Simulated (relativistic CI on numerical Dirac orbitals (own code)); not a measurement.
**Ac: one ion under different settings**

How much do the settings matter for Ac? One ion, several inputs.

The numbers are computed with relativistic CI on numerical Dirac orbitals (own code) version 3 (Dirac-Coulomb-Breit CI, KLI orbitals optimised for each configuration, model QED (radiative potential, 1s self-energy scaled to tabulated hydrogen-like ionisation energies), numerical settings as typed), except any that are marked as measured or tabulated.

### Step 1. What is computed

- ion: Ac (Ac I)
- nuclear charge: 89
- electrons: 89
- isotope: A = 227

### Step 2. Usual settings

Settings of the run:

```ini
atom Ac  Z=89  charge=0  electrons=89
nucleus A=227  rms_radius_fm=5.6697
hamiltonian dirac-coulomb  breit=on  qed=on  c_scale=1
orbitals kli  potential=per-configuration
slater_scale 1
correlation none
mixing on
grid step=0.0125 r_max=323.6
scf mixing=0.4 start=green max_iterations=150 tolerance=2e-08 node_fill=0.05
configurations
  [Rn] 6d 7s2
  [Rn] 7s2 7p
  [Rn] 6d 7s 7p
end
```

Launch:

```bash
$ python run_levels.py task.json out
```

The settings of every run stand in task.json; they run in order.

From the run's result record (rounded, not every field):

```text
{
  "status": "converged",
  "levels [i, E_cm, J2, conf, term, w_term, w_jj]": [
    [0, 0, 3, "6d 7s2", "2D", 1, 1],
    [1, 235.83402, 1, "7s2 7p", "2P*", 0.8456, 0.8456],
    [2, 1538.3599, 5, "6d 7s2", "2D", 1, 1],
    [3, 4867.6555, 3, "6d 7s 7p", "4F*", 0.8292, 0.8445],
    [4, 5275.3273, 3, "7s2 7p", "2P*", 0.7385, 0.7385],
    [5, 6313.6746, 5, "6d 7s 7p", "4F*", 0.9104, 0.5042],
    [6, 8408.6479, 7, "6d 7s 7p", "4F*", 0.9292, 0.5002],
    [7, 9633.6427, 1, "6d 7s 7p", "4D*", 0.963, 0.5219],
    [8, 9992.3893, 3, "6d 7s 7p", "4D*", 0.8652, 0.3348],
    [9, 10159.881, 5, "6d 7s 7p", "4D*", 0.4951, 0.8259],
    [10, 11094.998, 9, "6d 7s 7p", "4F*", 1, 1],
    [11, 11742.399, 5, "6d 7s 7p", "4D*", 0.3955, 0.816],
    [12, 12367.218, 7, "6d 7s 7p", "4D*", 0.9249, 0.6593],
    [13, 12433.502, 3, "6d 7s 7p", "2D*", 0.4799, 0.5854],
    "... 13 more rows left out ..."
  ],
  "total_energy [Ha]": -25705.669113,
  "n_levels_all": 27,
  "overlap": 1.39559e-11,
  "scf_iterations": [13, 12, 12],
  "orbital_energies [Ha]": {"1s": -3919.43, "2s": -722.667, "2p1/2": -696.419, "2p3/2": -577.309, "3s": -180.212, "3p1/2": -168.207, "3p3/2": -141.015, "3d3/2": -121.641, "3d5/2": -116.032, "4s": -44.9272, "4p1/2": -39.5522, "4p3/2": -32.5884, "4d3/2": -23.9258, "4d5/2": -22.6332, "4f5/2": -11.2855, "4f7/2": -10.9603, "5s": -9.61124, "5p1/2": -7.59203, "5p3/2": -6.044, "5d3/2": -3.09936, "5d5/2": -2.87667, "6s": -1.54002, "6p1/2": -0.984938, "6p3/2": -0.744683, "6d3/2": -0.174467, "6d5/2": -0.162113, "7s": -0.233224},
  "configurations [conf, odd, states, E_av_Ha, breit_Ha, qed_Ha]": [
    ["6d 7s2", 0, 10, -25762.20396, 33.28, 23.26],
    ["7s2 7p", 1, 6, -25762.17597, 33.28, 23.26],
    ["6d 7s 7p", 1, 120, -25762.13263, 33.28, 23.26]
  ],
  "scf_steps of the first configuration [iteration, E_Ha, residual, outer_eigenvalue_Ha]": [
    [1, -25748.14709, 1.75, -0.1673],
    [2, -25760.23334, 0.778, -0.1804],
    [3, -25761.96452, 0.308, -0.2093],
    [4, -25762.19516, 0.0661, -0.2283],
    [5, -25762.20251, 0.00513, -0.2321],
    [6, -25762.20367, 0.00162, -0.2325],
    [7, -25762.20395, 0.000142, -0.2331],
    [8, -25762.20398, 0.000102, -0.2332],
    [9, -25762.20396, 1.56e-05, -0.2332],
    [10, -25762.20396, 8.43e-07, -0.2332],
    [11, -25762.20396, 2.63e-07, -0.2332],
    [12, -25762.20396, 2.31e-08, -0.2332],
    [13, -25762.20396, 1.17e-08, -0.2332]
  ]
}
```

Wall time 0.83 s (1 thread of AMD EPYC 7R43, shared host).

### Step 3. Nuclear radius 7.3707

The settings differ from step 2 so:

```diff
@@ -1,3 +1,3 @@
 atom Ac  Z=89  charge=0  electrons=89
-nucleus A=227  rms_radius_fm=5.6697
+nucleus A=227  rms_radius_fm=7.3707
 hamiltonian dirac-coulomb  breit=on  qed=on  c_scale=1
```

Result record:

```text
{
  "status": "converged",
  "levels [i, E_cm, J2, conf, term, w_term]": [
    [0, 0, 3, "6d 7s2", "2D", 1],
    [1, 244.61553, 1, "7s2 7p", "2P*", 0.8451],
    [2, 1540.8194, 5, "6d 7s2", "2D", 1],
    [3, 4846.6946, 3, "6d 7s 7p", "4F*", 0.8401],
    [4, 5278.9122, 3, "7s2 7p", "2P*", 0.7465],
    [5, 6289.9679, 5, "6d 7s 7p", "4F*", 0.9104],
    [6, 8384.9445, 7, "6d 7s 7p", "4F*", 0.9292],
    [7, 9608.5038, 1, "6d 7s 7p", "4D*", 0.963],
    "... 19 more rows left out ..."
  ],
  "total_energy [Ha]": -25699.758697,
  "n_levels_all": 27,
  "overlap": 1.39506e-11,
  "scf_iterations": [13, 12, 12],
  "orbital_energies [Ha]": {"1s": -3917.06, "2s": -722.281, "2p1/2": -696.398, "2p3/2": -577.323, "3s": -180.122, "3p1/2": -168.202, "3p3/2": -141.02, "3d3/2": -121.645, "3d5/2": -116.036, "4s": -44.9036, "4p1/2": -39.5513, "4p3/2": -32.5899, "4d3/2": -23.9272, "4d5/2": -22.6346, "4f5/2": -11.2866, "4f7/2": -10.9614, "5s": -9.60579, "5p1/2": -7.59209, "5p3/2": -6.0446, "5d3/2": -3.09985, "5d5/2": -2.87714, "6s": -1.53911, "6p1/2": -0.985083, "6p3/2": -0.7449, "6d3/2": -0.174586, "6d5/2": -0.162224, "7s": -0.233188},
  "configurations [conf, odd, states, E_av_Ha, breit_Ha, qed_Ha]": [
    ["6d 7s2", 0, 10, -25756.15069, 33.25, 23.14],
    ["7s2 7p", 1, 6, -25756.12265, 33.25, 23.14],
    ["6d 7s 7p", 1, 120, -25756.07948, 33.25, 23.14]
  ],
  "scf_steps of the first configuration [iteration, E_Ha, residual, outer_eigenvalue_Ha]": [
    [1, -25742.10817, 1.75, -0.1672],
    [2, -25754.18246, 0.777, -0.1803],
    [3, -25755.91164, 0.307, -0.2092],
    [4, -25756.14191, 0.0661, -0.2283],
    [5, -25756.14925, 0.00512, -0.232],
    [6, -25756.1504, 0.00163, -0.2325],
    [7, -25756.15068, 0.000142, -0.2331],
    [8, -25756.15071, 0.000102, -0.2332],
    [9, -25756.1507, 1.55e-05, -0.2332],
    [10, -25756.15069, 8.44e-07, -0.2332],
    [11, -25756.15069, 2.67e-07, -0.2332],
    [12, -25756.15069, 2.32e-08, -0.2332],
    [13, -25756.15069, 1.18e-08, -0.2332]
  ]
}
```

Wall time 0.83 s (1 thread of AMD EPYC 7R43, shared host).

The changed nuclear radius is not that of the isotope named.

### Step 4. End of the grid 970.8

Settings of the run:

```ini
atom Ac  Z=89  charge=0  electrons=89
nucleus A=227  rms_radius_fm=5.6697
hamiltonian dirac-coulomb  breit=on  qed=on  c_scale=1
orbitals kli  potential=per-configuration
slater_scale 1
correlation none
mixing on
grid step=0.0125 r_max=970.8
scf mixing=0.4 start=green max_iterations=150 tolerance=2e-08 node_fill=0.05
configurations
  [Rn] 6d 7s2
  [Rn] 7s2 7p
  [Rn] 6d 7s 7p
end
```

Result record:

```text
{
  "status": "converged",
  "levels [i, E_cm, J2, conf, term, w_term]": [
    [0, 0, 3, "6d 7s2", "2D", 1],
    [1, 235.83402, 1, "7s2 7p", "2P*", 0.8456],
    [2, 1538.3599, 5, "6d 7s2", "2D", 1],
    [3, 4867.6555, 3, "6d 7s 7p", "4F*", 0.8292],
    [4, 5275.3273, 3, "7s2 7p", "2P*", 0.7385],
    [5, 6313.6746, 5, "6d 7s 7p", "4F*", 0.9104],
    [6, 8408.6479, 7, "6d 7s 7p", "4F*", 0.9292],
    [7, 9633.6427, 1, "6d 7s 7p", "4D*", 0.963],
    "... 19 more rows left out ..."
  ],
  "total_energy [Ha]": -25705.669113,
  "n_levels_all": 27,
  "overlap": 1.39563e-11,
  "scf_iterations": [13, 12, 12],
  "orbital_energies [Ha]": {"1s": -3919.43, "2s": -722.667, "2p1/2": -696.419, "2p3/2": -577.309, "3s": -180.212, "3p1/2": -168.207, "3p3/2": -141.015, "3d3/2": -121.641, "3d5/2": -116.032, "4s": -44.9272, "4p1/2": -39.5522, "4p3/2": -32.5884, "4d3/2": -23.9258, "4d5/2": -22.6332, "4f5/2": -11.2855, "4f7/2": -10.9603, "5s": -9.61124, "5p1/2": -7.59203, "5p3/2": -6.044, "5d3/2": -3.09936, "5d5/2": -2.87667, "6s": -1.54002, "6p1/2": -0.984938, "6p3/2": -0.744683, "6d3/2": -0.174467, "6d5/2": -0.162113, "7s": -0.233224},
  "configurations [conf, odd, states, E_av_Ha, breit_Ha, qed_Ha]": [
    ["6d 7s2", 0, 10, -25762.20396, 33.28, 23.26],
    ["7s2 7p", 1, 6, -25762.17597, 33.28, 23.26],
    ["6d 7s 7p", 1, 120, -25762.13263, 33.28, 23.26]
  ],
  "scf_steps of the first configuration [iteration, E_Ha, residual, outer_eigenvalue_Ha]": [
    [1, -25748.14709, 1.75, -0.1673],
    [2, -25760.23334, 0.778, -0.1804],
    [3, -25761.96452, 0.308, -0.2093],
    [4, -25762.19516, 0.0661, -0.2283],
    [5, -25762.20251, 0.00513, -0.2321],
    [6, -25762.20367, 0.00162, -0.2325],
    [7, -25762.20395, 0.000142, -0.2331],
    [8, -25762.20398, 0.000102, -0.2332],
    [9, -25762.20396, 1.56e-05, -0.2332],
    [10, -25762.20396, 8.43e-07, -0.2332],
    [11, -25762.20396, 2.63e-07, -0.2332],
    [12, -25762.20396, 2.31e-08, -0.2332],
    [13, -25762.20396, 1.17e-08, -0.2332]
  ]
}
```

Wall time 0.89 s (1 thread of AMD EPYC 7R43, shared host).

### Step 5. End of the grid 161.8

The settings differ from step 4 so:

```diff
@@ -7,3 +7,3 @@
 mixing on
-grid step=0.0125 r_max=970.8
+grid step=0.0125 r_max=161.8
 scf mixing=0.4 start=green max_iterations=150 tolerance=2e-08 node_fill=0.05
```

Result record:

```text
{
  "status": "converged",
  "levels [i, E_cm, J2, conf, term, w_term]": [
    [0, 0, 3, "6d 7s2", "2D", 1],
    [1, 235.83402, 1, "7s2 7p", "2P*", 0.8456],
    [2, 1538.3599, 5, "6d 7s2", "2D", 1],
    [3, 4867.6555, 3, "6d 7s 7p", "4F*", 0.8292],
    [4, 5275.3273, 3, "7s2 7p", "2P*", 0.7385],
    [5, 6313.6746, 5, "6d 7s 7p", "4F*", 0.9104],
    [6, 8408.6479, 7, "6d 7s 7p", "4F*", 0.9292],
    [7, 9633.6427, 1, "6d 7s 7p", "4D*", 0.963],
    "... 19 more rows left out ..."
  ],
  "total_energy [Ha]": -25705.669113,
  "n_levels_all": 27,
  "overlap": 1.39554e-11,
  "scf_iterations": [13, 12, 12],
  "orbital_energies [Ha]": {"1s": -3919.43, "2s": -722.667, "2p1/2": -696.419, "2p3/2": -577.309, "3s": -180.212, "3p1/2": -168.207, "3p3/2": -141.015, "3d3/2": -121.641, "3d5/2": -116.032, "4s": -44.9272, "4p1/2": -39.5522, "4p3/2": -32.5884, "4d3/2": -23.9258, "4d5/2": -22.6332, "4f5/2": -11.2855, "4f7/2": -10.9603, "5s": -9.61124, "5p1/2": -7.59203, "5p3/2": -6.044, "5d3/2": -3.09936, "5d5/2": -2.87667, "6s": -1.54002, "6p1/2": -0.984938, "6p3/2": -0.744683, "6d3/2": -0.174467, "6d5/2": -0.162113, "7s": -0.233224},
  "configurations [conf, odd, states, E_av_Ha, breit_Ha, qed_Ha]": [
    ["6d 7s2", 0, 10, -25762.20396, 33.28, 23.26],
    ["7s2 7p", 1, 6, -25762.17597, 33.28, 23.26],
    ["6d 7s 7p", 1, 120, -25762.13263, 33.28, 23.26]
  ],
  "scf_steps of the first configuration [iteration, E_Ha, residual, outer_eigenvalue_Ha]": [
    [1, -25748.14709, 1.75, -0.1673],
    [2, -25760.23334, 0.778, -0.1804],
    [3, -25761.96452, 0.308, -0.2093],
    [4, -25762.19516, 0.0661, -0.2283],
    [5, -25762.20251, 0.00513, -0.2321],
    [6, -25762.20367, 0.00162, -0.2325],
    [7, -25762.20395, 0.000142, -0.2331],
    [8, -25762.20398, 0.000102, -0.2332],
    [9, -25762.20396, 1.56e-05, -0.2332],
    [10, -25762.20396, 8.43e-07, -0.2332],
    [11, -25762.20396, 2.63e-07, -0.2332],
    [12, -25762.20396, 2.31e-08, -0.2332],
    [13, -25762.20396, 1.17e-08, -0.2332]
  ]
}
```

Run time: 0.84 s. Hardware: 1 thread of AMD EPYC 7R43, shared host.

### Step 6. The runs side by side

| setting | total energy less usual (Ha) | largest shift of a level among the lowest eight of both runs, same label and place (cm⁻¹) | SCF iterations | time | lowest level | kind of change |
| --- | --- | --- | --- | --- | --- | --- |
| usual | 0 | 0 | 37 | 0.83 s | 6d 7s2 2D3/2 | - |
| nuclear radius 7.3707 | 5.91 | 25.1 | 37 | 0.83 s | 6d 7s2 2D3/2 | unphysical constant |
| end of the grid 970.8 | 0 | 0 | 37 | 0.89 s | 6d 7s2 2D3/2 | numerical |
| end of the grid 161.8 | 0 | 0 | 37 | 0.84 s | 6d 7s2 2D3/2 | numerical |

### Step 7. Outcome

| quantity | value |
| --- | --- |
| lowest level, usual settings | 6d 7s2 2D3/2 |
| total energy | -25705.6691 Ha |
| first excitation | 235.8 cm⁻¹ |

What this shows: Among the runs whose levels can be followed, they move most under «nuclear radius 7.3707» (unphysical constant), by up to 25.1 cm⁻¹. No visible change in the result comes from «end of the grid 970.8» or «end of the grid 161.8». Only the listed configurations are in the model. In a near-neutral ion this small CI can misplace whole configurations by 10,000 cm⁻¹ or more, above all where the count of f electrons changes.
